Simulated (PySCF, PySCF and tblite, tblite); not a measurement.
# C5H10O2Si: a path driven as a shift of bonds, and NMR exchange, part 2 of 2

PySCF and tblite. Atoms count from 0.

## (10) Shieldings, saddle of leg 1: PBE/pcSseg-1 in chloroform

What the job is given:

```
{"job": {"kind": "nmr", "xc": "PBE", "basis": "pcSseg-1", "solvent": "chloroform", "pop": false}, "charge": 0, "multiplicity": 1}
C      2.642409    -0.522701     0.117353
C      1.149036    -0.455910    -0.045499
O      0.522050    -1.555482    -0.124706
C      0.513423     0.779019    -0.095724
C     -0.863869     0.842765    -0.269415
C     -1.548964     2.179057    -0.345103
O     -1.593396    -0.190803    -0.360787
Si    -1.219015    -1.845232     0.262562
H      2.906071    -0.261304     1.141676
H      3.132483     0.182392    -0.549408
H      2.990730    -1.531408    -0.087438
H      1.090068     1.684689    -0.022558
H     -1.633885     2.596006     0.658136
H     -0.975173     2.872579    -0.954314
H     -2.547516     2.058655    -0.756585
H     -1.544124    -2.558047    -0.959130
H     -2.419677    -1.548529     1.095701
H     -0.600648    -2.725747     1.295238
```

Standard output:

```text
coarse grid: 15432 points
cycle   1  E = -635.5905770628  dE =  1.113e+00  |g| = 1.033e+00  |ddm| = 3.911e+00
cycle   2  E = -634.8822771654  dE =  7.083e-01  |g| = 2.156e+00  |ddm| = 2.682e+00
cycle   3  E = -635.7542924683  dE = -8.720e-01  |g| = 4.229e-01  |ddm| = 2.171e+00
cycle   4  E = -635.7947946672  dE = -4.050e-02  |g| = 9.334e-02  |ddm| = 4.400e-01
cycle   5  E = -635.7966744823  dE = -1.880e-03  |g| = 3.290e-02  |ddm| = 9.694e-02
cycle   6  E = -635.7968993655  dE = -2.249e-04  |g| = 1.196e-02  |ddm| = 3.521e-02
cycle   7  E = -635.7969355508  dE = -3.619e-05  |g| = 1.748e-03  |ddm| = 1.136e-02
cycle   8  E = -635.7969358821  dE = -3.312e-07  |g| = 1.351e-03  |ddm| = 2.557e-03
final grid: 144104 points
cycle   9  E = -635.8864942644  dE =  1.520e-05  |g| = 2.367e-02  |ddm| = 4.315e-02
cycle  10  E = -635.8859537955  dE =  5.405e-04  |g| = 5.738e-02  |ddm| = 5.975e-02
cycle  11  E = -635.8865986132  dE = -6.448e-04  |g| = 5.409e-03  |ddm| = 4.727e-02
cycle  12  E = -635.8866051250  dE = -6.512e-06  |g| = 1.069e-03  |ddm| = 5.072e-03
cycle  13  E = -635.8866053094  dE = -1.844e-07  |g| = 5.900e-04  |ddm| = 1.364e-03
cycle  14  E = -635.8866053817  dE = -7.223e-08  |g| = 1.328e-04  |ddm| = 5.865e-04
cycle  15  E = -635.8866053856  dE = -3.980e-09  |g| = 2.684e-05  |ddm| = 1.396e-04
cycle  16  E = -635.8866053858  dE = -1.799e-10  |g| = 8.834e-06  |ddm| = 3.518e-05
converged SCF energy = -635.8866053858

GIAO shielding tensors (ppm)
atom      isotropic    diamagn.    paramagn.     s11        s22        s33       span
  0 C      153.337     250.637     -97.300    130.039    142.440    187.532     57.492
  1 C       -5.322     253.090    -258.412    -89.711    -32.424    106.169    195.880
  2 O       16.695     403.894    -387.199   -138.302   -102.449    290.837    429.138
  3 C       78.041     261.775    -183.734    -26.412    111.424    149.111    175.523
  4 C       -5.186     253.065    -258.251    -89.643    -32.094    106.178    195.821
  5 C      153.301     250.602     -97.301    130.219    142.397    187.287     57.068
  6 O       17.189     403.927    -386.738   -138.632   -101.636    291.834    430.466
  7 Si     446.866     876.467    -429.601    367.724    395.040    577.833    210.109
  8 H       29.027      28.923       0.104     25.883     27.498     33.699      7.816
  9 H       29.233      29.081       0.152     25.529     28.534     33.636      8.107
 10 H       29.721      28.684       1.037     26.129     28.700     34.335      8.206
 11 H       25.649      36.443     -10.794     22.079     24.107     30.760      8.681
 12 H       29.032      28.862       0.171     25.983     27.370     33.743      7.760
 13 H       29.286      29.173       0.114     25.539     28.646     33.674      8.135
 14 H       29.696      28.646       1.050     26.124     28.655     34.310      8.187
 15 H       27.082      29.545      -2.462     23.689     24.527     33.030      9.341
 16 H       26.279      28.984      -2.705     22.084     26.661     30.093      8.009
 17 H       26.277      28.984      -2.707     22.091     26.653     30.086      7.995
```

Wall time 16 s (1 thread of AMD EPYC 9R45, shared host); peak memory 0.95 GiB.

Key values: HOMO -6.07 eV, LUMO -2.51 eV; dipole 5.86 D.

## (11) Kinetics and line shapes

What the job is given:

```
{"job": {"smiles": "CC(=O)C=C(C)O[SiH3]", "charge": 0, "mult": 1, "motion": "shift", "what": "hydrogen transfer in a chelate ring", "atoms": [7, 6, 2], "drives": [{"terms": [["d", [7, 6], 1], ["d", [7, 2], -1]], "neg": true, "n": 14}], "study": "path", "level": {"kind": "nmr", "xc": "PBE", "basis": "pcSseg-1", "solvent": "chloroform"}, "fields": [200, 360, 400], "first": 1, "seed": 731, "refine": {"xc": "PBE0", "basis": "def2-SVP"}, "kind": "path"}, "charge": 0, "multiplicity": 1}
C      2.781995    -0.432999    -0.053175
C      1.276868    -0.539069     0.016856
O      0.743926    -1.632474     0.175016
C      0.558883     0.694450    -0.112956
C     -0.796304     0.792052    -0.074475
C     -1.472652     2.126618    -0.217598
O     -1.637228    -0.190972     0.082340
Si    -1.612814    -1.846034     0.301218
H      3.140590     0.222109     0.738019
H      3.074687    -0.002804    -1.008722
H      3.229895    -1.416779     0.056502
H      1.136263     1.594276    -0.248576
H     -2.064913     2.325685     0.674198
H     -0.754072     2.926440    -0.363082
H     -2.158838     2.093202    -1.062217
H     -1.238166    -2.560996    -0.908337
H     -3.085414    -1.917805     0.374199
H     -1.131466    -2.228584     1.619132
```

Standard output:

```text
stationary points (kcal/mol above the start)
  n  kind          group   xTB      DFT    lowest mode
  0  minimum      Cs       0.00     0.00      28.7
  1  saddle       Cs       3.02     4.76    -184.4
  2  minimum      Cs       0.00     0.00      30.1

GFN2-xTB energies: T/K, barrier G, reaction G (kcal/mol), k forward, k back (1/s)
 150.00     2.90     0.02   3.67e+08   3.91e+08
 200.00     3.04     0.02   3.93e+09   4.17e+09
 250.00     3.20     0.03   1.67e+10   1.76e+10
 298.15     3.36     0.03   4.29e+10   4.53e+10
 350.00     3.54     0.04   8.95e+10   9.42e+10
 400.00     3.73     0.04   1.53e+11   1.61e+11
 500.00     4.13     0.05   3.27e+11   3.43e+11

PBE/pcSseg-1 + D3(BJ), IEF-PCM chloroform energies: T/K, barrier G, reaction G (kcal/mol), k forward, k back (1/s)
 150.00     4.65     0.02   1.06e+06   1.12e+06
 200.00     4.79     0.02    4.9e+07   5.18e+07
 250.00     4.94     0.03   4.99e+08   5.27e+08
 298.15     5.10     0.03   2.26e+09   2.38e+09
 350.00     5.29     0.03    7.3e+09   7.67e+09
 400.00     5.47     0.04    1.7e+10   1.79e+10
 500.00     5.87     0.05   5.66e+10   5.92e+10
```

Barriers by level (kcal/mol; entropies in cal/(mol K)). Zero-point and thermal terms come from xTB in every row. ΔG‡ leaves symmetry out; the rate counts equivalent paths (a factor of 2); effective ΔG‡, where given, is the barrier that would give that rate by Eyring's equation alone:

| level | ΔE‡ | with zero-point | ΔH‡ | ΔS‡ | ΔG‡ (298 K) | ΔE of reaction | k at 298 K (1/s) | effective ΔG‡ |
| --- | --- | --- | --- | --- | --- | --- | --- | --- |
| GFN2-xTB | 3.02 | 2.63 | 2.07 | -4.3 | 3.36 | 0.00 | 4.3e+10 | 2.95 |
| PBE/pcSseg-1 + D3(BJ), IEF-PCM chloroform | 4.76 | 4.37 | 3.81 | -4.3 | 5.10 | 0.00 | 2.3e+09 | 4.69 |

Sites that the driver pairs across this motion, and where their lines would merge (no couplings; faster rotations or exchange between molecules can average them sooner):

```
nucleus                    sites: shielding (ppm)  proton frequency (MHz)  spread (Hz)  coalescence (K)  lines at 298 K
    ¹⁷O                     O2: -160.9; O6: 174.6                     200         9100              119               1
    ¹⁷O                     O2: -160.9; O6: 174.6                     360        16380              123               1
    ¹⁷O                     O2: -160.9; O6: 174.6                     400        18200              124               1
    ¹³C                        C1: -15.9; C4: 3.4                     200          971              107               1
    ¹³C                        C1: -15.9; C4: 3.4                     360         1748              110               1
    ¹³C                        C1: -15.9; C4: 3.4                     400         1942              110               1
    ¹³C                      C0: 149.9; C5: 153.4                     200          174               99               1
    ¹³C                      C0: 149.9; C5: 153.4                     360          314              101               1
    ¹³C                      C0: 149.9; C5: 153.4                     400          349              102               1
     ¹H  H8, H9, H10: 29.52; H12, H13, H14: 29.64                     200           24               91               1
     ¹H  H8, H9, H10: 29.52; H12, H13, H14: 29.64                     360           43               93               1
     ¹H  H8, H9, H10: 29.52; H12, H13, H14: 29.64                     400           48               93               1
```

Lines of quadrupolar nuclei are broad, so their coalescence could hardly be seen.

## (12) Outcome

The summary covers parts 1 to 2.

| quantity | value |
| --- | --- |
| barrier (PBE/pcSseg-1 + D3(BJ), IEF-PCM chloroform) | ΔE‡ 4.8, ΔG‡(298 K) 5.1 kcal/mol |
| barrier (GFN2-xTB) | ΔE‡ 3.0 kcal/mol |
| rate at 298 K | 2.3e+09 s⁻¹ |
| end of the path | the start, renumbered or mirrored |
| coalescence of ¹³C C1 | 110 K at 400 MHz |
| stages that failed or stayed incomplete | 1 |

**Reading.** The barrier is 4.8 kcal/mol at the DFT level (xTB: 3.0); with thermal terms and the count of paths the DFT value gives a rate of 2.3e+09 s⁻¹ at 298 K. An error of 1.4 kcal/mol changes that rate tenfold. The ¹³C lines of C1 and its partners, 1942 Hz apart at 400 MHz, merge at 110 K, so by this path alone the exchange at 298 K is fast for them; other paths were not followed. The DFT refinement failed, so xTB geometries stand.
